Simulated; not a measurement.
**RaSe: finding the volume of zero pressure**

The cell of RaSe is brought to zero pressure in steps from a wide start, first on a coarse mesh.

Method: DFT PBE, scalar-relativistic, plane waves, PAW.

**1. The starting structure**

The structure is cubic, space group Fm-3m (No. 225). Conventional cell: a = 7.405 Å, b = 7.405 Å, c = 7.405 Å, α = 90.00°, β = 90.00°, γ = 90.00°. Ra (site symmetry m-3m) is surrounded by 6 Se at 3.70 Å. Se (site symmetry m-3m) has 6 Ra at 3.70 Å as nearest neighbours.

As a file:

```cif
data_structure
_symmetry_space_group_name_H-M 'Fm-3m'
_symmetry_Int_Tables_number 225
_cell_length_a 7.4049
_cell_length_b 7.4049
_cell_length_c 7.4049
_cell_angle_alpha 90.000
_cell_angle_beta 90.000
_cell_angle_gamma 90.000
_cell_volume 406.03
loop_
_atom_site_label
_atom_site_type_symbol
_atom_site_symmetry_multiplicity
_atom_site_Wyckoff_symbol
_atom_site_fract_x
_atom_site_fract_y
_atom_site_fract_z
_atom_site_occupancy
Ra1 Ra 4 b 0.50000 0.00000 0.00000 1
Se1 Se 4 a 0.00000 0.00000 0.00000 1
```

**2. Coarse mesh, 50.75 Å³/atom**

File input.yaml:

```yaml
crystal:
  lattice:
    - [0.0, 3.7024649754, 3.7024649754]
    - [3.7024649754, 0.0, 3.7024649754]
    - [3.7024649754, 3.7024649754, 0.0]
  atoms:
    - { symbol: Ra, position: [0.5, 0.5, 0.5] }
    - { symbol: Se, position: [0.0, 0.0, 0.0] }
basis:
  ecutwfc: 600
  ecutrho_ratio: 5
kpoints:
  mp_grid: { grid: [4, 4, 4] }
hamiltonian:
  xc: pbe
scf:
  occupations: { method: gaussian, width: 0.1 }
output:
  forces: true
  stress: true
  eigenvalues: true
```

Launch:

```bash
> dft run input.yaml --threads 2 --pin off --max-ram 5632MiB --backend cpu --events-out ev --progress --plain --runs-dir out
```

What it wrote, cut to the lines that bear on the results:

```text
Warning: RAYON_NUM_THREADS=2 ignored (pool sized by the plan → 2); use --threads N
[...]
Pseudopotentials: kind: paw
Pseudopotential: Ra, paw, valence charge 20, recommended cutoff 540 eV (normal), Ra.paw
Pseudopotential: Se, paw, valence charge 16, recommended cutoff 420 eV (normal), Se.paw
Functional definition: PBE
[...]
Crystal: 2 atoms, lattice volume = 101.509 Å³
Basis set: ecut = 600 eV, 3383 PW (Γ), exchange–correlation on 96×96×96 points (8 copies of the dense FFT grid, shifted against one another)
Bands: 22, of which v1, the nominal top of the filled ones, is band 18 counted from 1 (17 counted from 0)
Symmetry: 48 space group operations
Space group: Fm-3m (ITA 225), of the structure as read, at distance tolerance 4.7e-5 Å
k-points: 8 of 64
[...]
SCF iter   1: F=—  HF=-20833.458042 eV  |F-HF|=—  |Δ(HF+E_count)|=         —  Δρ=5.89e-2  dr2=7.90e0  ethr=3.10e-3  ⟨swp⟩=8.6  Hψ=998  notcnv=0
[...]
SCF iter   8: F=-20830.765387 eV  HF=-20830.765387 eV  |F-HF|=2.79e-8  |Δ(HF+E_count)|=   2.97e-7  Δρ=4.10e-6  dr2=5.85e-8  ethr=2.78e-10  ⟨swp⟩=8.0  Hψ=1015  notcnv=0
[...]
SCF converged after 8 iterations
Free energy (F): -20830.765387 eV
[...]
E sigma→0 (E₀):  -20830.765387 eV
Fermi energy:    5.816046 eV
[...]
--- Forces (eV/Å), atoms counted from 1 ---
  atom   1  Ra     0.00000000    -0.00000000    -0.00000000
  atom   2  Se    -0.00000000     0.00000000     0.00000000
[...]
--- Stress (GPa, compression-positive) ---
       -4.536350       0.000000      -0.000000
        0.000000      -4.536350       0.000000
       -0.000000       0.000000      -4.536350
  P = ⅓ Tr σ = -4.5364 GPa (-45.364 kbar)
--- Band table (eV; the first three rows and the last of 8) ---
  k-point 0: bands = ["-58.2436", "-58.2436", "-58.2436", "-58.2373", "-58.2373", "-40.3424", "-40.3424", "-40.3410", "-40.3410", "-40.3410", "-24.1538", "-5.7540", "-5.7540", "-5.7540", "-5.3855", "4.9960", "4.9960", "4.9960", "6.6294", "8.7418", "8.7418", "8.7418"]
[...]
```

Run time: 2 s. Hardware: 2 threads of Arm Neoverse V1, shared host; peak memory 0.5 GiB.

**3. Coarse mesh, 49.22 Å³/atom**

input.yaml, as its differences from that of step 2:

```diff
@@ -2,5 +2,5 @@
   lattice:
-    - [0.0, 3.7024649754, 3.7024649754]
-    - [3.7024649754, 0.0, 3.7024649754]
-    - [3.7024649754, 3.7024649754, 0.0]
+    - [0.0, 3.6647585438, 3.6647585438]
+    - [3.6647585438, 0.0, 3.6647585438]
+    - [3.6647585438, 3.6647585438, 0.0]
   atoms:
```

Launch:

```bash
> dft run input.yaml --threads 2 --pin off --max-ram 5632MiB --backend cpu --events-out ev --progress --plain --runs-dir out
```

What it wrote, cut to the lines that bear on the results:

```text
[...]
SCF converged after 8 iterations
Free energy (F): -20830.849313 eV
[...]
E sigma→0 (E₀):  -20830.849313 eV
Fermi energy:    6.117633 eV
[...]
--- Forces (eV/Å), atoms counted from 1 ---
  atom   1  Ra     0.00000000    -0.00000000    -0.00000000
  atom   2  Se    -0.00000000     0.00000000     0.00000000
[...]
--- Stress (GPa, compression-positive) ---
       -4.210901      -0.000000       0.000000
       -0.000000      -4.210901       0.000000
       -0.000000      -0.000000      -4.210901
  P = ⅓ Tr σ = -4.2109 GPa (-42.109 kbar)
--- Band table (eV; the first three rows and the last of 8) ---
  k-point 0: bands = ["-57.8623", "-57.8623", "-57.8623", "-57.8559", "-57.8559", "-40.0749", "-40.0749", "-40.0733", "-40.0733", "-40.0733", "-23.7809", "-5.3873", "-5.3873", "-5.3873", "-5.1558", "5.2537", "5.2537", "5.2537", "6.9753", "9.0318", "9.0318", "9.0318"]
[...]
```

Wall time 1.6 s (2 threads of Arm Neoverse V1, shared host); peak memory 0.51 GiB.

**4. Coarse mesh, 46.76 Å³/atom**

input.yaml, as its differences from that of step 3:

```diff
@@ -2,5 +2,5 @@
   lattice:
-    - [0.0, 3.6647585438, 3.6647585438]
-    - [3.6647585438, 0.0, 3.6647585438]
-    - [3.6647585438, 3.6647585438, 0.0]
+    - [0.0, 3.6026319903, 3.6026319903]
+    - [3.6026319903, 0.0, 3.6026319903]
+    - [3.6026319903, 3.6026319903, 0.0]
   atoms:
```

Launch:

```bash
> dft run input.yaml --threads 2 --pin off --max-ram 5632MiB --backend cpu --events-out ev --progress --plain --runs-dir out
```

What it wrote, cut to the lines that bear on the results:

```text
[...]
SCF converged after 8 iterations
Free energy (F): -20830.968527 eV
[...]
E sigma→0 (E₀):  -20830.968527 eV
Fermi energy:    6.646051 eV
[...]
--- Forces (eV/Å), atoms counted from 1 ---
  atom   1  Ra     0.00000000     0.00000000     0.00000000
  atom   2  Se    -0.00000000    -0.00000000    -0.00000000
[...]
--- Stress (GPa, compression-positive) ---
       -3.508721      -0.000000       0.000000
       -0.000000      -3.508721      -0.000000
       -0.000000       0.000000      -3.508721
  P = ⅓ Tr σ = -3.5087 GPa (-35.087 kbar)
--- Band table (eV; the first three rows and the last of 8) ---
  k-point 0: bands = ["-57.2056", "-57.2056", "-57.2056", "-57.1989", "-57.1989", "-39.6075", "-39.6075", "-39.6056", "-39.6056", "-39.6056", "-23.1401", "-4.7573", "-4.7573", "-4.7573", "-4.7559", "5.7049", "5.7049", "5.7049", "7.5814", "9.5308", "9.5308", "9.5308"]
[...]
```

Wall time 1.7 s (2 threads of Arm Neoverse V1, shared host); peak memory 0.48 GiB.

**5. Coarse mesh, 44.42 Å³/atom**

input.yaml, as its differences from that of step 4:

```diff
@@ -2,5 +2,5 @@
   lattice:
-    - [0.0, 3.6026319903, 3.6026319903]
-    - [3.6026319903, 0.0, 3.6026319903]
-    - [3.6026319903, 3.6026319903, 0.0]
+    - [0.0, 3.5415586326, 3.5415586326]
+    - [3.5415586326, 0.0, 3.5415586326]
+    - [3.5415586326, 3.5415586326, 0.0]
   atoms:
```

Launch:

```bash
> dft run input.yaml --threads 2 --pin off --max-ram 5632MiB --backend cpu --events-out ev --progress --plain --runs-dir out
```

What it wrote, cut to the lines that bear on the results:

```text
[...]
SCF converged after 8 iterations
Free energy (F): -20831.058000 eV
[...]
E sigma→0 (E₀):  -20831.058000 eV
Fermi energy:    7.206970 eV
[...]
--- Forces (eV/Å), atoms counted from 1 ---
  atom   1  Ra     0.00000000    -0.00000000    -0.00000000
  atom   2  Se    -0.00000000    -0.00000000    -0.00000000
[...]
--- Stress (GPa, compression-positive) ---
       -2.571813       0.000000       0.000000
       -0.000000      -2.571813       0.000000
        0.000000      -0.000000      -2.571813
  P = ⅓ Tr σ = -2.5718 GPa (-25.718 kbar)
--- Band table (eV; the first three rows and the last of 8) ---
  k-point 0: bands = ["-56.5231", "-56.5231", "-56.5231", "-56.5163", "-56.5163", "-39.1132", "-39.1132", "-39.1110", "-39.1110", "-39.1110", "-22.4764", "-4.3343", "-4.1049", "-4.1049", "-4.1049", "6.1835", "6.1835", "6.1835", "8.2251", "10.0491", "10.0491", "10.0491"]
[...]
```

It took 1.7 s on 2 threads of Arm Neoverse V1, shared host; peak memory 0.47 GiB.

**6. Coarse mesh, 42.20 Å³/atom**

input.yaml, as its differences from that of step 5:

```diff
@@ -2,5 +2,5 @@
   lattice:
-    - [0.0, 3.5415586326, 3.5415586326]
-    - [3.5415586326, 0.0, 3.5415586326]
-    - [3.5415586326, 3.5415586326, 0.0]
+    - [0.0, 3.4815206166, 3.4815206166]
+    - [3.4815206166, 0.0, 3.4815206166]
+    - [3.4815206166, 3.4815206166, 0.0]
   atoms:
```

Launch:

```bash
> dft run input.yaml --threads 2 --pin off --max-ram 5632MiB --backend cpu --events-out ev --progress --plain --runs-dir out
```

What it wrote, cut to the lines that bear on the results:

```text
[...]
SCF converged after 8 iterations
Free energy (F): -20831.113247 eV
[...]
E sigma→0 (E₀):  -20831.113247 eV
Fermi energy:    7.802047 eV
[...]
--- Forces (eV/Å), atoms counted from 1 ---
  atom   1  Ra     0.00000000    -0.00000000     0.00000000
  atom   2  Se    -0.00000000     0.00000000     0.00000000
[...]
--- Stress (GPa, compression-positive) ---
       -1.351197      -0.000000      -0.000000
        0.000000      -1.351197      -0.000000
        0.000000       0.000000      -1.351197
  P = ⅓ Tr σ = -1.3512 GPa (-13.512 kbar)
--- Band table (eV; the first three rows and the last of 8) ---
  k-point 0: bands = ["-55.8136", "-55.8136", "-55.8136", "-55.8067", "-55.8067", "-38.5913", "-38.5913", "-38.5887", "-38.5887", "-38.5887", "-21.7889", "-3.8902", "-3.4290", "-3.4290", "-3.4290", "6.6909", "6.6909", "6.6909", "8.9083", "10.5877", "10.5877", "10.5877"]
[...]
```

Wall time 1.4 s (2 threads of Arm Neoverse V1, shared host); peak memory 0.46 GiB.

**7. Coarse mesh, 40.32 Å³/atom**

input.yaml, as its differences from that of step 6:

```diff
@@ -2,5 +2,5 @@
   lattice:
-    - [0.0, 3.4815206166, 3.4815206166]
-    - [3.4815206166, 0.0, 3.4815206166]
-    - [3.4815206166, 3.4815206166, 0.0]
+    - [0.0, 3.428919494, 3.428919494]
+    - [3.428919494, 0.0, 3.428919494]
+    - [3.428919494, 3.428919494, 0.0]
   atoms:
@@ -21 +21,5 @@
   eigenvalues: true
+  write_density: true
+  write_potential: true
+  elf: true
+  volumetric_format: npy
```

Launch:

```bash
> dft run input.yaml --threads 2 --pin off --max-ram 5632MiB --backend cpu --events-out ev --progress --plain --runs-dir out
```

What it wrote, cut to the lines that bear on the results:

```text
[...]
SCF converged after 8 iterations
Free energy (F): -20831.129588 eV
[...]
E sigma→0 (E₀):  -20831.129588 eV
Fermi energy:    8.289588 eV
[...]
--- Forces (eV/Å), atoms counted from 1 ---
  atom   1  Ra     0.00000000    -0.00000000    -0.00000000
  atom   2  Se    -0.00000000     0.00000000    -0.00000000
[...]
--- Stress (GPa, compression-positive) ---
        0.020684       0.000000      -0.000000
        0.000000       0.020684      -0.000000
        0.000000       0.000000       0.020684
  P = ⅓ Tr σ = 0.0207 GPa (0.207 kbar)
--- Band table (eV; the first three rows and the last of 8) ---
  k-point 0: bands = ["-55.1581", "-55.1581", "-55.1581", "-55.1512", "-55.1512", "-38.1022", "-38.1022", "-38.0993", "-38.0993", "-38.0993", "-21.1564", "-3.4744", "-2.8069", "-2.8069", "-2.8069", "7.1681", "7.1681", "7.1681", "9.5516", "11.0854", "11.0854", "11.0854"]
[...]
```

Wall time 1.9 s (2 threads of Arm Neoverse V1, shared host); peak memory 0.43 GiB.

**8. Fine mesh, 40.32 Å³/atom**

File input.yaml:

```yaml
crystal:
  lattice:
    - [0.0, 3.428919494, 3.428919494]
    - [3.428919494, 0.0, 3.428919494]
    - [3.428919494, 3.428919494, 0.0]
  atoms:
    - { symbol: Ra, position: [0.5, 0.5, 0.5] }
    - { symbol: Se, position: [0.0, 0.0, 0.0] }
basis:
  ecutwfc: 600
  ecutrho_ratio: 5
kpoints:
  mp_grid: { grid: [8, 8, 8] }
hamiltonian:
  xc: pbe
scf:
  occupations: { method: gaussian, width: 0.02 }
output:
  forces: true
  stress: true
  eigenvalues: true
checkpoint:
  read: start.run
  write: ck
  compress: false
  write_wavefunctions: false
  write_every: 100000
```

Launch:

```bash
> dft run input.yaml --threads 2 --pin off --max-ram 5632MiB --backend cpu --events-out ev --progress --plain --runs-dir out
```

What it wrote, cut to the lines that bear on the results:

```text
Warning: RAYON_NUM_THREADS=2 ignored (pool sized by the plan → 2); use --threads N
[...]
[... 4 set-up lines as earlier in the session ...]
[...]
Crystal: 2 atoms, lattice volume = 80.631 Å³
Basis set: ecut = 600 eV, 2733 PW (Γ), exchange–correlation on 90×90×90 points (8 copies of the dense FFT grid, shifted against one another)
Bands: 22, of which v1, the nominal top of the filled ones, is band 18 counted from 1 (17 counted from 0)
[... 1 set-up line as earlier in the session ...]
Space group: Fm-3m (ITA 225), of the structure as read, at distance tolerance 4.3e-5 Å
k-points: 29 of 512
[...]
Stability of the state it starts from, as read at its close in the unpolarized treatment: not read negative (Ritz values of 1 − χ₀K, real part plus size of imaginary part, from 0.85 to 1.1, by its mixing steps under the symmetry group of the SCF that read it)
[...]
SCF iter   1: F=—  HF=-20831.135097 eV  |F-HF|=—  |Δ(HF+E_count)|=         —  Δρ=1.54e-4  dr2=4.92e-5  ethr=1.57e-8  ⟨swp⟩=4.1  Hψ=5753  notcnv=0
[...]
SCF iter   4: F=-20831.135085 eV  HF=-20831.135085 eV  |F-HF|=2.43e-8  |Δ(HF+E_count)|=   2.79e-7  Δρ=5.88e-6  dr2=3.27e-8  ethr=9.94e-11  ⟨swp⟩=6.5  Hψ=2833  notcnv=0
[...]
SCF converged after 4 iterations
Free energy (F): -20831.135085 eV
[...]
E sigma→0 (E₀):  -20831.135085 eV
Fermi energy:    8.286043 eV
[...]
--- Forces (eV/Å), atoms counted from 1 ---
  atom   1  Ra     0.00000000    -0.00000000    -0.00000000
  atom   2  Se     0.00000000    -0.00000000     0.00000000
[...]
--- Stress (GPa, compression-positive) ---
       -0.002904       0.000000       0.000000
        0.000000      -0.002904       0.000000
       -0.000000       0.000000      -0.002904
  P = ⅓ Tr σ = -0.0029 GPa (-0.029 kbar)
--- Band table (eV; the first three rows and the last of 29) ---
[... band rows left out ...]
[...]
```

Wall time 2.6 s (2 threads of Arm Neoverse V1, shared host); peak memory 0.52 GiB.

start.run is the saved state of the run that this one goes on from.

**9. Pressure against volume**

```
 mesh  volume (Å³/atom)  pressure (GPa)  gap on the mesh
4×4×4            50.754           -4.54          1.63 eV
4×4×4            49.219           -4.21          1.72 eV
4×4×4            46.758           -3.51          1.88 eV
4×4×4            44.420           -2.57          2.04 eV
4×4×4            42.199           -1.35          2.22 eV
4×4×4            40.315            0.02          2.24 eV
8×8×8            40.315            0.00          2.25 eV
```

**10. Outcome**

```
                   quantity                                                                      value
relaxed cell (conventional)  a = 6.858 Å, b = 6.858 Å, c = 6.858 Å, α = 90.00°, β = 90.00°, γ = 90.00°
                     volume                                                              40.32 Å³/atom
              pressure left                                                                   0.00 GPa
            gap on the mesh                                                                    2.25 eV
```

7 runs bring the pressure to 0.00 GPa, at 79 % of the first volume. Spin-orbit coupling is left out, which matters for the bands of Ra.

The gaps are Kohn-Sham values of a semilocal functional, not quasiparticle or optical gaps. Such gaps usually fall short of the measured ones.
